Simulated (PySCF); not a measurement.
# CdN2H4 (SMILES [NH2][Cd][NH2]) at TPSSh/ma-def2-SVP (core potential)

Aim: the vertical ionisation energy of CdN2H4 at TPSSh/ma-def2-SVP (core potential), from 2 runs. The job is set up through a Python script.

The calculation is run with PySCF 2.14.0.

## 1. The system as given

CdN2H4: 7 atoms, total charge 0, spin state singlet. SMILES: `[NH2][Cd][NH2]`. The shape is that of a PBE0-D4/def2-TZVP optimisation.

Bond lengths: N1–Cd2 2.005 Å, Cd2–N3 2.005 Å, N1–H4 1.013 Å, N1–H5 1.013 Å, N3–H6 1.013 Å, N3–H7 1.013 Å. Angles: N1–Cd2–N3 173.5°, Cd2–N1–H4 113.2°, Cd2–N1–H5 113.2°, Cd2–N3–H6 113.2°, Cd2–N3–H7 113.2°, H4–N1–H5 106.6°, H6–N3–H7 106.6°.

## 2. The energy at TPSSh/ma-def2-SVP (core potential)

File calc.py:

```python
from pyscf import gto, dft

mol = gto.Mole()
mol.atom = '''
N     -3.506954     0.417629    -1.398586
Cd    -0.065385    -0.041574     0.116029
N      3.173795    -0.629846     1.989882
H     -4.354496    -1.236448    -1.857790
H     -3.494104     1.484569    -2.987468
H      3.544370     0.720364     3.295682
H      4.702961    -0.714505     0.842251
'''
mol.basis = 'ma-def2-svp'
mol.verbose = 3
mol.spin = 0
mol.max_memory = 1860
mol.ecp = {'Cd': 'def2-svp'}
mol.unit = 'bohr'
mol.build()

calc0 = dft.RKS(mol, xc='tpssh')
calc0.conv_tol = 1e-10
calc0.grids.level = 4
calc0.kernel()
if not calc0.converged:
    calc0 = calc0.newton().run(calc0.mo_coeff, calc0.mo_occ)

energy = calc0.e_tot
print('E = %.10f Eh' % energy)
```

Command:

```sh
OMP_NUM_THREADS=1 python calc.py
```

The log of the run:

```text
converged SCF energy = -279.463268005827
E = -279.4632680058 Eh
```

Run time: 12 s. Hardware: 1 thread of Intel Xeon Platinum 8488C (Sapphire Rapids), shared host; peak memory 0.38 GiB.

## 3. The doublet cation, same level

File run.py:

```python
from pyscf import gto, dft

molecule = gto.M(
    atom='''
N       -1.855800       0.221000      -0.740100
Cd      -0.034600      -0.022000       0.061400
N        1.679500      -0.333300       1.053000
H       -2.304300      -0.654300      -0.983100
H       -1.849000       0.785600      -1.580900
H        1.875600       0.381200       1.744000
H        2.488700      -0.378100       0.445700
''',
    verbose=3,
    max_memory=1860,
    spin=1,
    charge=1,
    basis='ma-def2-svp',
    ecp={'Cd': 'def2-svp'},
)

calc0 = dft.UKS(molecule, xc='tpssh')
calc0.conv_tol = 1e-10
calc0.grids.level = 4
calc0.kernel()
if not calc0.converged:
    calc0 = calc0.newton().run(calc0.mo_coeff, calc0.mo_occ)

e_tot = calc0.e_tot
print('Final energy', e_tot)
```

Command:

```sh
OMP_NUM_THREADS=1 python run.py
```

The log of the run:

```text
converged SCF energy = -279.152336779975  <S^2> = 0.77507545  2S+1 = 2.0249202
Final energy -279.15233677997526
```

Wall time 23 s (1 thread of Intel Xeon Platinum 8488C (Sapphire Rapids), shared host); peak memory 0.43 GiB.

## 4. Outcome

Level: TPSSh/ma-def2-SVP (core potential).

```
                                          quantity          value
                      singlet CdN2H4: total energy  -279.46327 Eh
                     singlet CdN2H4: dipole moment         1.78 D
                       singlet CdN2H4: HOMO energy       -5.97 eV
                       singlet CdN2H4: LUMO energy       -1.17 eV
                     singlet CdN2H4: HOMO–LUMO gap        4.80 eV
                      doublet cation: total energy  -279.15234 Eh
doublet cation: HOMO energy (highest over α and β)      -11.69 eV
 doublet cation: LUMO energy (lowest over α and β)      -10.98 eV
                              doublet cation: ⟨S²⟩          0.775
vertical ionisation energy (to the doublet cation)       8.461 eV
```

In words: The vertical ionisation energy comes to 8.46 eV (816 kJ/mol). The negative HOMO energy of the first species, 5.97 eV, lies 2.49 eV below that difference.
